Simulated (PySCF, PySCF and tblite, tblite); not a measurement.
# C6H8F2: a path driven as rotation about a bond, and NMR exchange, part 2 of 2

PySCF and tblite. Atoms count from 0. Earlier steps stand in the parts before.

### Step 9. The path in numbers

The job: settings as JSON, then the geometry in Å.

```
{"job": {"smiles": "C=CC1(C(F)F)CC1", "charge": 0, "mult": 1, "motion": "rotation", "what": "crowded single bond", "atoms": [2, 3], "drives": [{"terms": [["t", [1, 2, 3, 4], 0.1111111111111111], ["t", [1, 2, 3, 5], 0.1111111111111111], ["t", [1, 2, 3, 11], 0.1111111111111111], ["t", [6, 2, 3, 4], 0.1111111111111111], ["t", [6, 2, 3, 5], 0.1111111111111111], ["t", [6, 2, 3, 11], 0.1111111111111111], ["t", [7, 2, 3, 4], 0.1111111111111111], ["t", [7, 2, 3, 5], 0.1111111111111111], ["t", [7, 2, 3, 11], 0.1111111111111111]], "by": 120, "n": 8}], "study": "path", "level": {"kind": "nmr", "xc": "BP86", "basis": "pcSseg-1"}, "fields": [200, 270, 900], "first": 1, "seed": 992, "kind": "path"}, "charge": 0, "multiplicity": 1}
C      2.199739    -0.130011     0.412986
C      1.154149     0.630317     0.137850
C     -0.233497     0.148331    -0.059708
C     -1.220924     1.249244    -0.361420
F     -0.871433     1.937205    -1.479936
F     -1.258066     2.170398     0.636935
C     -0.499586    -1.184700    -0.720524
C     -0.763734    -1.021777     0.736616
H      3.178294     0.296368     0.542575
H      2.131315    -1.199612     0.520931
H      1.274388     1.700365     0.039304
H     -2.248432     0.881006    -0.508577
H     -1.337948    -1.256121    -1.397162
H      0.361634    -1.754635    -1.031131
H     -1.786864    -0.979076     1.078906
H     -0.086634    -1.478360     1.440945
```

Standard output:

```text
stationary points (kcal/mol above the start)
  n  kind          group   xTB      DFT    lowest mode
  0  minimum      Cs       0.00     0.00      53.9
  1  saddle       C1       2.58     4.20     -61.7
  2  minimum      C1       0.21     0.14      51.3

GFN2-xTB energies: T/K, barrier G, reaction G (kcal/mol), k forward, k back (1/s)
 150.00     2.98     0.26   2.89e+08   3.49e+08
 200.00     3.12     0.27   3.23e+09   3.21e+09
 250.00     3.29     0.29    1.4e+10   1.24e+10
 298.15     3.45     0.30   3.65e+10   3.01e+10
 350.00     3.64     0.31   7.73e+10   6.01e+10
 400.00     3.84     0.32   1.33e+11   9.96e+10
 500.00     4.24     0.34   2.92e+11   2.05e+11

BP86/pcSseg-1 + D3(BJ) energies: T/K, barrier G, reaction G (kcal/mol), k forward, k back (1/s)
 150.00     4.60     0.19   1.26e+06   1.18e+06
 200.00     4.74     0.20   5.47e+07   4.49e+07
 250.00     4.91     0.21   5.36e+08   4.08e+08
 298.15     5.07     0.22   2.37e+09   1.72e+09
 350.00     5.27     0.23   7.52e+09   5.24e+09
 400.00     5.46     0.24   1.74e+10   1.18e+10
 500.00     5.86     0.26   5.71e+10   3.72e+10
```

Barriers by level (kcal/mol; entropies in cal/(mol K)). Zero-point and thermal terms come from xTB in every row. ΔG‡ leaves symmetry out; the rate counts equivalent paths (a factor of 2); effective ΔG‡, where given, is the barrier that would give that rate by Eyring's equation alone:

```tsv
level	ΔE‡	with zero-point	ΔH‡	ΔS‡	ΔG‡ (298 K)	ΔE of reaction	k at 298 K (1/s)	effective ΔG‡
GFN2-xTB	2.58	2.72	2.08	-4.6	3.45	0.21	3.6e+10	3.04
BP86/pcSseg-1 + D3(BJ)	4.20	4.34	3.70	-4.6	5.07	0.14	2.4e+09	4.66
```

Sites that the driver pairs across this motion, and where their lines would merge (no couplings; faster rotations or exchange between molecules can average them sooner):

```tsv
nucleus	sites: shielding (ppm)	proton frequency (MHz)	spread (Hz)	coalescence (K)	lines at 298 K
19F	F4, F5: 281.3; F4 (end): 309.6; F5 (end): 293.5	900	23981	122	1
13C	C3: 49.5; C3 (end): 54.2	900	1073	105	–
1H	H11: 26.12; H11 (end): 25.04	900	966	104	–
1H	H12, H14: 30.70; H12 (end): 30.14; H14 (end): 30.50	900	507	100	1
13C	C6, C7: 161.0; C6 (end): 162.0; C7 (end): 159.8	900	499	98	1
1H	H10: 24.59; H10 (end): 24.98	900	347	99	–
13C	C1: 37.6; C1 (end): 36.3	900	294	98	–
1H	H13, H15: 30.85; H13 (end): 30.94; H15 (end): 30.98	900	122	93	1
```

Rows that set an atom against itself at the end compare its shielding in the two forms.

### Step 10. Shieldings, start: LC-wPBE/pcSseg-1

The job: settings as JSON, then the geometry in Å.

```
{"job": {"kind": "nmr", "xc": "LC-wPBE", "basis": "pcSseg-1", "pop": false}, "charge": 0, "multiplicity": 1}
C      2.199739    -0.130011     0.412986
C      1.154149     0.630317     0.137850
C     -0.233497     0.148331    -0.059708
C     -1.220924     1.249244    -0.361420
F     -0.871433     1.937205    -1.479936
F     -1.258066     2.170398     0.636935
C     -0.499586    -1.184700    -0.720524
C     -0.763734    -1.021777     0.736616
H      3.178294     0.296368     0.542575
H      2.131315    -1.199612     0.520931
H      1.274388     1.700365     0.039304
H     -2.248432     0.881006    -0.508577
H     -1.337948    -1.256121    -1.397162
H      0.361634    -1.754635    -1.031131
H     -1.786864    -0.979076     1.078906
H     -0.086634    -1.478360     1.440945
```

Standard output:

```text
coarse grid: 13648 points
cycle   1  E = -432.5879038505  dE =  1.656e+00  |g| = 7.957e-01  |ddm| = 3.496e+00
cycle   2  E = -432.6033545347  dE = -1.545e-02  |g| = 8.574e-01  |ddm| = 9.570e-01
cycle   3  E = -432.7092650218  dE = -1.059e-01  |g| = 5.467e-02  |ddm| = 4.911e-01
cycle   4  E = -432.7099440390  dE = -6.790e-04  |g| = 2.334e-02  |ddm| = 6.960e-02
cycle   5  E = -432.7100728383  dE = -1.288e-04  |g| = 5.081e-03  |ddm| = 2.993e-02
cycle   6  E = -432.7100803962  dE = -7.558e-06  |g| = 1.697e-03  |ddm| = 7.093e-03
final grid: 133432 points
cycle   7  E = -432.7910769166  dE = -8.230e-05  |g| = 1.254e-02  |ddm| = 3.805e-02
cycle   8  E = -432.7910722292  dE =  4.687e-06  |g| = 1.343e-02  |ddm| = 1.818e-02
cycle   9  E = -432.7910965545  dE = -2.433e-05  |g| = 5.869e-04  |ddm| = 7.189e-03
cycle  10  E = -432.7910966619  dE = -1.074e-07  |g| = 2.919e-04  |ddm| = 8.517e-04
cycle  11  E = -432.7910966834  dE = -2.145e-08  |g| = 4.616e-05  |ddm| = 3.872e-04
cycle  12  E = -432.7910966840  dE = -6.435e-10  |g| = 1.997e-05  |ddm| = 8.066e-05
converged SCF energy = -432.7910966840

GIAO shielding tensors (ppm)
atom      isotropic    diamagn.    paramagn.     s11        s22        s33       span
  0 C       70.018     256.012    -185.994    -55.110     85.604    179.560    234.670
  1 C       40.951     250.595    -209.644    -89.217     42.942    169.129    258.346
  2 C      164.316     255.539     -91.223    125.587    154.703    212.657     87.070
  3 C       62.344     237.637    -175.293     41.280     71.303     74.449     33.169
  4 F      310.618     474.291    -163.672    202.249    341.514    388.092    185.843
  5 F      310.530     474.292    -163.763    202.089    341.511    387.989    185.900
  6 C      172.299     251.860     -79.561    138.688    179.419    198.791     60.103
  7 C      172.351     251.855     -79.504    138.794    179.427    198.831     60.038
  8 H       26.265      29.060      -2.795     23.442     24.766     30.587      7.145
  9 H       26.750      33.025      -6.275     22.453     24.914     32.883     10.430
 10 H       24.651      30.730      -6.080     22.347     22.484     29.121      6.774
 11 H       26.474      29.224      -2.749     23.824     25.613     29.985      6.161
 12 H       30.805      31.758      -0.953     25.149     27.397     39.869     14.719
 13 H       30.873      32.322      -1.449     25.382     28.139     39.099     13.718
 14 H       30.806      31.756      -0.950     25.149     27.398     39.870     14.721
 15 H       30.872      32.322      -1.451     25.381     28.136     39.099     13.718
```

It took 32 s on 1 thread of Arm Neoverse V2, shared host; peak memory 0.87 GiB.

This run: HOMO -10.02 eV, LUMO 2.36 eV; dipole 2.42 D.

### Step 11. Single-point energy, saddle of leg 1: LC-wPBE/pcSseg-1

The job: settings as JSON, then the geometry in Å.

```
{"job": {"kind": "sp", "xc": "LC-wPBE", "basis": "pcSseg-1", "pop": false}, "charge": 0, "multiplicity": 1}
C      2.166588    -0.156982     0.571486
C      1.144088     0.635507     0.296145
C     -0.222565     0.176620    -0.049183
C     -1.250643     1.277988    -0.292265
F     -1.843105     1.159473    -1.510181
F     -0.705113     2.516715    -0.280766
C     -0.390132    -1.092799    -0.856361
C     -0.758513    -1.087578     0.586150
H      3.132320     0.250137     0.812264
H      2.094921    -1.231557     0.569809
H      1.284376     1.706164     0.311721
H     -2.060511     1.277890     0.457080
H     -1.179148    -1.123646    -1.591647
H      0.513219    -1.597326    -1.161872
H     -1.806515    -1.114681     0.846551
H     -0.119267    -1.595926     1.291070
```

Standard output:

```text
coarse grid: 13648 points
cycle   1  E = -432.5819719273  dE =  1.656e+00  |g| = 7.954e-01  |ddm| = 3.470e+00
cycle   2  E = -432.5963431301  dE = -1.437e-02  |g| = 8.594e-01  |ddm| = 9.251e-01
cycle   3  E = -432.7035753811  dE = -1.072e-01  |g| = 5.622e-02  |ddm| = 4.789e-01
cycle   4  E = -432.7042607183  dE = -6.853e-04  |g| = 2.440e-02  |ddm| = 6.965e-02
cycle   5  E = -432.7044058237  dE = -1.451e-04  |g| = 5.170e-03  |ddm| = 3.071e-02
cycle   6  E = -432.7044135392  dE = -7.716e-06  |g| = 1.931e-03  |ddm| = 7.224e-03
final grid: 133432 points
cycle   7  E = -432.7844417674  dE = -7.691e-05  |g| = 1.203e-02  |ddm| = 3.684e-02
cycle   8  E = -432.7844388548  dE =  2.913e-06  |g| = 1.293e-02  |ddm| = 1.636e-02
cycle   9  E = -432.7844638841  dE = -2.503e-05  |g| = 5.943e-04  |ddm| = 6.762e-03
cycle  10  E = -432.7844639858  dE = -1.017e-07  |g| = 2.911e-04  |ddm| = 7.989e-04
cycle  11  E = -432.7844639992  dE = -1.337e-08  |g| = 5.114e-05  |ddm| = 3.868e-04
cycle  12  E = -432.7844640000  dE = -8.066e-10  |g| = 2.254e-05  |ddm| = 8.552e-05
converged SCF energy = -432.7844640000
```

Run time: 20 s. Hardware: 1 thread of Arm Neoverse V2, shared host; peak memory 0.65 GiB.

In short: HOMO -9.93 eV, LUMO 2.28 eV; dipole 2.14 D.

### Step 12. Shieldings, end: LC-wPBE/pcSseg-1

The job: settings as JSON, then the geometry in Å.

```
{"job": {"kind": "nmr", "xc": "LC-wPBE", "basis": "pcSseg-1", "pop": false}, "charge": 0, "multiplicity": 1}
C      2.133110    -0.141913     0.711569
C      1.094185     0.630775     0.442487
C     -0.224119     0.160905    -0.041321
C     -1.203484     1.294803    -0.258541
F     -2.428767     0.851528    -0.628262
F     -0.786602     2.110245    -1.264541
C     -0.321951    -1.020881    -0.978462
C     -0.791309    -1.157489     0.429723
H      3.063107     0.273756     1.055973
H      2.104197    -1.212699     0.601530
H      1.176596     1.703219     0.560080
H     -1.335946     1.924753     0.637187
H     -1.063158    -0.973324    -1.761647
H      0.602021    -1.494209    -1.271123
H     -1.853781    -1.210116     0.612563
H     -0.193672    -1.724708     1.126112
```

Standard output:

```text
coarse grid: 13648 points
cycle   1  E = -432.5894312557  dE =  1.658e+00  |g| = 7.920e-01  |ddm| = 3.483e+00
cycle   2  E = -432.6037721319  dE = -1.434e-02  |g| = 8.548e-01  |ddm| = 9.372e-01
cycle   3  E = -432.7095645876  dE = -1.058e-01  |g| = 5.631e-02  |ddm| = 4.958e-01
cycle   4  E = -432.7102561809  dE = -6.916e-04  |g| = 2.453e-02  |ddm| = 6.832e-02
cycle   5  E = -432.7103962005  dE = -1.400e-04  |g| = 5.505e-03  |ddm| = 3.096e-02
cycle   6  E = -432.7104046995  dE = -8.499e-06  |g| = 1.970e-03  |ddm| = 7.211e-03
final grid: 133432 points
cycle   7  E = -432.7910960570  dE = -8.008e-05  |g| = 1.204e-02  |ddm| = 3.753e-02
cycle   8  E = -432.7910917053  dE =  4.352e-06  |g| = 1.300e-02  |ddm| = 1.727e-02
cycle   9  E = -432.7911157548  dE = -2.405e-05  |g| = 5.897e-04  |ddm| = 7.037e-03
cycle  10  E = -432.7911158480  dE = -9.318e-08  |g| = 2.982e-04  |ddm| = 8.313e-04
cycle  11  E = -432.7911158710  dE = -2.296e-08  |g| = 5.086e-05  |ddm| = 3.925e-04
cycle  12  E = -432.7911158718  dE = -8.636e-10  |g| = 2.309e-05  |ddm| = 8.681e-05
converged SCF energy = -432.7911158718

GIAO shielding tensors (ppm)
atom      isotropic    diamagn.    paramagn.     s11        s22        s33       span
  0 C       69.459     255.788    -186.329    -54.920     83.654    179.643    234.563
  1 C       40.007     251.905    -211.898    -88.368     46.031    162.359    250.727
  2 C      164.905     256.939     -92.033    129.697    152.156    212.863     83.166
  3 C       66.811     236.982    -170.170     45.908     71.364     83.162     37.255
  4 F      333.463     472.986    -139.523    234.088    354.030    412.271    178.183
  5 F      319.129     473.811    -154.683    219.709    353.397    384.279    164.570
  6 C      173.641     251.300     -77.658    144.112    177.610    199.202     55.089
  7 C      171.698     251.703     -80.005    139.916    177.371    197.807     57.890
  8 H       26.280      29.063      -2.783     23.472     24.895     30.474      7.002
  9 H       26.678      33.039      -6.361     22.337     24.849     32.848     10.511
 10 H       25.071      31.311      -6.240     22.914     23.327     28.971      6.058
 11 H       25.480      28.652      -3.172     23.102     23.939     29.399      6.297
 12 H       30.277      31.249      -0.972     24.095     28.049     38.686     14.591
 13 H       30.970      32.376      -1.406     25.338     28.078     39.493     14.155
 14 H       30.618      31.450      -0.831     24.194     28.536     39.125     14.931
 15 H       31.035      32.478      -1.443     25.333     28.207     39.565     14.232
```

It took 34 s on 1 thread of Arm Neoverse V2, shared host; peak memory 0.87 GiB.

In short: HOMO -10.03 eV, LUMO 2.23 eV; dipole 1.99 D.

### Step 13. Second level: LC-wPBE/pcSseg-1 + D3(BJ)

The job: settings as JSON, then the geometry in Å.

```
{"job": {"smiles": "C=CC1(C(F)F)CC1", "charge": 0, "mult": 1, "motion": "rotation", "what": "crowded single bond", "atoms": [2, 3], "drives": [{"terms": [["t", [1, 2, 3, 4], 0.1111111111111111], ["t", [1, 2, 3, 5], 0.1111111111111111], ["t", [1, 2, 3, 11], 0.1111111111111111], ["t", [6, 2, 3, 4], 0.1111111111111111], ["t", [6, 2, 3, 5], 0.1111111111111111], ["t", [6, 2, 3, 11], 0.1111111111111111], ["t", [7, 2, 3, 4], 0.1111111111111111], ["t", [7, 2, 3, 5], 0.1111111111111111], ["t", [7, 2, 3, 11], 0.1111111111111111]], "by": 120, "n": 8}], "study": "path", "level": {"kind": "nmr", "xc": "LC-wPBE", "basis": "pcSseg-1", "wide": true}, "fields": [200, 270, 900], "first": 1, "seed": 992, "kind": "pathvar"}, "charge": 0, "multiplicity": 1}
C      2.199739    -0.130011     0.412986
C      1.154149     0.630317     0.137850
C     -0.233497     0.148331    -0.059708
C     -1.220924     1.249244    -0.361420
F     -0.871433     1.937205    -1.479936
F     -1.258066     2.170398     0.636935
C     -0.499586    -1.184700    -0.720524
C     -0.763734    -1.021777     0.736616
H      3.178294     0.296368     0.542575
H      2.131315    -1.199612     0.520931
H      1.274388     1.700365     0.039304
H     -2.248432     0.881006    -0.508577
H     -1.337948    -1.256121    -1.397162
H      0.361634    -1.754635    -1.031131
H     -1.786864    -0.979076     1.078906
H     -0.086634    -1.478360     1.440945
```

Standard output:

```text
stationary points (kcal/mol above the start)
  n  kind          group   xTB      DFT    lowest mode
  0  minimum      Cs       0.00     0.00      53.9
  1  saddle       C1       2.58     4.18     -61.7
  2  minimum      C1       0.21    -0.02      51.3

GFN2-xTB energies: T/K, barrier G, reaction G (kcal/mol), k forward, k back (1/s)
 150.00     2.98     0.26   2.89e+08   3.49e+08
 200.00     3.12     0.27   3.23e+09   3.21e+09
 250.00     3.29     0.29    1.4e+10   1.24e+10
 298.15     3.45     0.30   3.65e+10   3.01e+10
 350.00     3.64     0.31   7.73e+10   6.01e+10
 400.00     3.84     0.32   1.33e+11   9.96e+10
 500.00     4.24     0.34   2.92e+11   2.05e+11

BP86/pcSseg-1 + D3(BJ) energies: T/K, barrier G, reaction G (kcal/mol), k forward, k back (1/s)
 150.00     4.60     0.19   1.26e+06   1.18e+06
 200.00     4.74     0.20   5.47e+07   4.49e+07
 250.00     4.91     0.21   5.36e+08   4.08e+08
 298.15     5.07     0.22   2.37e+09   1.72e+09
 350.00     5.27     0.23   7.52e+09   5.24e+09
 400.00     5.46     0.24   1.74e+10   1.18e+10
 500.00     5.86     0.26   5.71e+10   3.72e+10

LC-wPBE/pcSseg-1 + D3(BJ) energies: T/K, barrier G, reaction G (kcal/mol), k forward, k back (1/s)
 150.00     4.58     0.03   1.34e+06   7.37e+05
 200.00     4.72     0.04   5.74e+07   3.17e+07
 250.00     4.89     0.05   5.57e+08   3.08e+08
 298.15     5.05     0.06   2.45e+09   1.36e+09
 350.00     5.25     0.07   7.73e+09   4.29e+09
 400.00     5.44     0.08   1.78e+10   9.88e+09
 500.00     5.84     0.10   5.82e+10   3.23e+10
```

Barriers by level (kcal/mol; entropies in cal/(mol K)). Zero-point and thermal terms come from xTB in every row. ΔG‡ leaves symmetry out; the rate counts equivalent paths (a factor of 2); effective ΔG‡, where given, is the barrier that would give that rate by Eyring's equation alone:

```tsv
level	ΔE‡	with zero-point	ΔH‡	ΔS‡	ΔG‡ (298 K)	ΔE of reaction	k at 298 K (1/s)	effective ΔG‡
GFN2-xTB	2.58	2.72	2.08	-4.6	3.45	0.21	3.6e+10	3.04
BP86/pcSseg-1 + D3(BJ)	4.20	4.34	3.70	-4.6	5.07	0.14	2.4e+09	4.66
LC-wPBE/pcSseg-1 + D3(BJ)	4.18	4.32	3.68	-4.6	5.05	-0.02	2.4e+09	4.64
```

### Step 14. Outcome

This closing draws on all 2 parts.

```
                        quantity                             value
barrier (BP86/pcSseg-1 + D3(BJ))  ΔE‡ 4.2, ΔG‡(298 K) 5.1 kcal/mol
              barrier (GFN2-xTB)                  ΔE‡ 2.6 kcal/mol
                   rate at 298 K                       2.4e+09 s⁻¹
                 end of the path       0.1 kcal/mol from the start
           coalescence of 19F F4                  122 K at 900 MHz
```

What this shows: The barrier is 4.2 kcal/mol at the DFT level (xTB: 2.6); with thermal terms and the count of paths the DFT value gives a rate of 2.4e+09 s⁻¹ at 298 K. An error of 1.4 kcal/mol changes that rate tenfold. The 19F lines of F4 and its partners, 23981 Hz apart at 900 MHz, merge at 122 K, so by this path alone the exchange at 298 K is fast for them; other paths were not followed.
